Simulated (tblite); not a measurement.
# SiNH3SF (SMILES N[SiH](F)[S]) at GFN1-xTB

What is the vertical ionisation energy of SiNH3SF at GFN1-xTB? 

Program for the calculation: tblite 0.8.0.

32 further runs of the same task are left out: 32 set aside as unsound or not needed.

### 1 The structure to begin with

SiNH3SF: 7 atoms, total charge 0, spin state doublet. SMILES: `N[SiH](F)[S]`. The coordinates come from a GFN2-xTB relaxation. This is one conformer, not always the lowest.

Bond lengths: N1–Si2 1.713 Å, Si2–F3 1.604 Å, Si2–S4 2.130 Å, N1–H5 1.007 Å, N1–H6 1.005 Å, Si2–H7 1.443 Å. Angles: N1–Si2–F3 103.8°, N1–Si2–S4 113.2°, F3–Si2–S4 108.2°, N1–Si2–H7 112.4°, F3–Si2–H7 108.2°, S4–Si2–H7 110.7°, Si2–N1–H5 119.5°, Si2–N1–H6 121.3°, H5–N1–H6 111.2°.

### 2 Energy and forces at GFN1-xTB

Contents of script.py:

```python
import json
import numpy as np
from ase import Atom, Atoms
from tblite.ase import TBLite
from ase.units import kJ, mol as mol_
from ase.units import Debye

molecule = Atoms([
    Atom("N", (-0.962080, -0.524790, 0.040510)),
    Atom("Si", (0.610030, 0.146110, 0.146040)),
    Atom("F", (0.458270, 1.304560, 1.245090)),
    Atom("S", (1.265810, 1.037610, -1.673430)),
    Atom("H", (-1.760090, 0.040350, 0.283040)),
    Atom("H", (-1.194800, -1.198410, -0.667500)),
    Atom("H", (1.582840, -0.805430, 0.626240)),
])
start = molecule.get_positions()

molecule.calc = TBLite(
    method="GFN1-xTB",
    charge=0,
    multiplicity=2,
    accuracy=0.1,
    spin_polarization=1.0,
    verbosity=0,
)
print(f"E: {molecule.get_potential_energy() / (kJ / mol_):.6f} kJ/mol")
print(f"Dipole: {np.linalg.norm(molecule.get_dipole_moment()) / Debye:.4f} D")
for a, q in zip(molecule, molecule.get_charges()):
    print(f"{a.symbol}{a.index + 1} {q:+.4f}")
print("Forces (eV/angstrom):")
for a, F in zip(molecule, molecule.get_forces()):
    print(f"{a.symbol:<2} {F[0]:11.6f} {F[1]:11.6f} {F[2]:11.6f}")
json.dump(dict(energy=molecule.get_potential_energy(), forces=molecule.get_forces().tolist(), dipole=molecule.get_dipole_moment().tolist(), charges=molecule.get_charges().tolist(),
               symbols=molecule.get_chemical_symbols(), start=start.tolist(), final=molecule.positions.tolist()), open("results.json", "w"))
```

The run is started by

```console
$ python script.py
```

The log of the run:

```text
E: -41023.008242 kJ/mol
Dipole: 3.6310 D
N1 -0.4269
Si2 +0.4340
F3 -0.2509
S4 -0.1427
H5 +0.2236
H6 +0.2110
H7 -0.0480
Forces (eV/angstrom):
N    -0.164088    0.014793   -0.310722
Si    1.342970    1.231655   -0.854941
F     0.025141   -0.347790   -0.001864
S    -0.584981   -0.603291    0.947085
H    -0.139006   -0.137876   -0.018641
H    -0.262307   -0.138529    0.067508
H    -0.217728   -0.018962    0.171575
```

Wall time 0.37 s (1 thread of Intel Xeon at 2.70GHz, shared host).

### 3 The singlet cation

Contents of job.py:

```python
import json
import numpy as np
from tblite.interface import Calculator

symbols = ["N", "Si", "F", "S", "H", "H", "H"]
numbers = np.array([7, 14, 9, 16, 1, 1, 1])
positions = np.array([  # bohr
    [-1.818068, -0.991709, 0.076553],
    [1.152790, 0.276108, 0.275976],
    [0.866005, 2.465261, 2.352879],
    [2.392034, 1.960799, -3.162324],
    [-3.326088, 0.076250, 0.534868],
    [-2.257845, -2.264667, -1.261392],
    [2.991134, -1.522042, 1.183422],
])

tb = Calculator("GFN1-xTB", numbers, positions, charge=1, uhf=0)
tb.set("accuracy", 0.1)
tb.add("spin-polarization", 1.0)
wfn = tb.singlepoint()

print(f"Energy: {wfn.get('energy') * 27.211386:.8f} eV")
eps = np.atleast_2d(wfn.get("orbital-energies")) * 27.211386
occ = np.atleast_2d(wfn.get("orbital-occupations"))
filled = occ.sum(axis=0) if eps.shape[0] == 1 else occ[0]
homo = np.nonzero(filled > 0.5)[0].max()
print(f"HOMO {eps[0, homo]:.4f} eV")
if homo + 1 < eps.shape[1]:
    print(f"LUMO {eps[0, homo + 1]:.4f} eV, gap {eps[0, homo + 1] - eps[0, homo]:.4f} eV")
mu = wfn.get("dipole") * 2.541746
print(f"|mu|: {np.linalg.norm(mu):.4f} D, components " + " ".join(f"{c:.4f}" for c in mu))
q = wfn.get("charges")
g = wfn.get("gradient")
print("atom     charge      dE/dx        dE/dy        dE/dz   (Eh/bohr)")
for i, s in enumerate(symbols):
    print(f"{s:<2}{i + 1:<3} {q[i]:9.4f} {g[i, 0]:12.7f} {g[i, 1]:12.7f} {g[i, 2]:12.7f}")
print(f"gradient norm {np.linalg.norm(g):.6f} Eh/bohr")
out = {k: np.asarray(wfn.get(k)).tolist() for k in ("energy", "gradient", "charges", "dipole", "orbital-energies", "orbital-occupations")}
out.update(symbols=symbols, positions=(positions * 0.529177210903).tolist())
json.dump(out, open("results.json", "w"))
```

The run is started by

```console
$ python job.py
```

The log of the run:

```text
------------------------------------------------------------
  cycle        total energy    energy error   density error
------------------------------------------------------------
      1     -14.77094432529  -1.4856973E+01   4.4141430E-01
      2     -14.38826335236   3.8268097E-01   3.9831971E-01
      3     -14.73481243302  -3.4654908E-01   3.0265940E-01
      4     -14.95134411314  -2.1653168E-01   1.7844114E-01
      5     -14.98069225184  -2.9348139E-02   1.2803706E-01
      6     -15.01131758262  -3.0625331E-02   1.2187216E-01
      7     -14.96934461400   4.1972969E-02   1.3485709E-01
      8     -15.00326926983  -3.3924656E-02   1.1280356E-01
      9     -15.07335153017  -7.0082260E-02   3.8088261E-02
     10     -15.08036135058  -7.0098204E-03   1.7878578E-02
     11     -15.08110636985  -7.4501927E-04   1.3422990E-02
     12     -15.08145174472  -3.4537487E-04   9.2992854E-03
     13     -15.08188966467  -4.3791995E-04   4.4766804E-03
     14     -15.08201595716  -1.2629249E-04   3.9404589E-04
     15     -15.08201568154   2.7562004E-07   4.2658685E-04
     16     -15.08201674254  -1.0609930E-06   7.1846926E-05
     17     -15.08201676020  -1.7665705E-08   4.6025858E-05
     18     -15.08201676946  -9.2606811E-09   2.5274488E-05
     19     -15.08201677343  -3.9673509E-09   1.8603480E-06
------------------------------------------------------------

 total:                                   0.015 sec
Energy: -410.40258008 eV
HOMO -18.3192 eV
LUMO -18.2061 eV, gap 0.1131 eV
|mu|: 3.2129 D, components -1.0688 -1.6520 -2.5400
atom     charge      dE/dx        dE/dy        dE/dz   (Eh/bohr)
N 1     -0.2322   -0.0001736   -0.0041578    0.0184010
Si2      0.5970   -0.0307666   -0.0336657   -0.0165449
F 3     -0.1737   -0.0021700    0.0157838    0.0109234
S 4      0.1524    0.0135552    0.0099741   -0.0090837
H 5      0.2930    0.0088876    0.0002581   -0.0029040
H 6      0.2785    0.0078188    0.0093722    0.0001350
H 7      0.0849    0.0028484    0.0024353   -0.0009268
gradient norm 0.060827 Eh/bohr
```

Wall time 0.3 s (1 thread of Intel Xeon at 2.70GHz, shared host).

### 4 Summary of results

Level: GFN1-xTB.

| quantity | value |
| --- | --- |
| doublet SiNH3SF: total energy | -15.62484 Eh |
| doublet SiNH3SF: dipole moment | 3.63 D |
| doublet SiNH3SF: largest force on an atom | 2.013 eV/Å |
| singlet cation: total energy | -15.08202 Eh |
| singlet cation: HOMO energy | -18.32 eV |
| singlet cation: LUMO energy | -18.21 eV |
| singlet cation: HOMO–LUMO gap | 0.11 eV |
| singlet cation: largest force on an atom | 2.495 eV/Å |
| vertical ionisation energy (to the singlet cation) | 14.771 eV |

Removing an electron at fixed nuclei costs 14.77 eV (341 kcal/mol). The largest force (doublet SiNH3SF) is 2.01 eV/Å: the shape isn't a stationary point for this species at this level. Only the singlet of the ionised species was computed; a triplet could lie lower. xTB total energies overstate such differences by several eV unless an empirical shift is taken off; none is applied here. Mulliken charges (singlet cation) run from -0.23 on N1 to +0.60 on Si2.
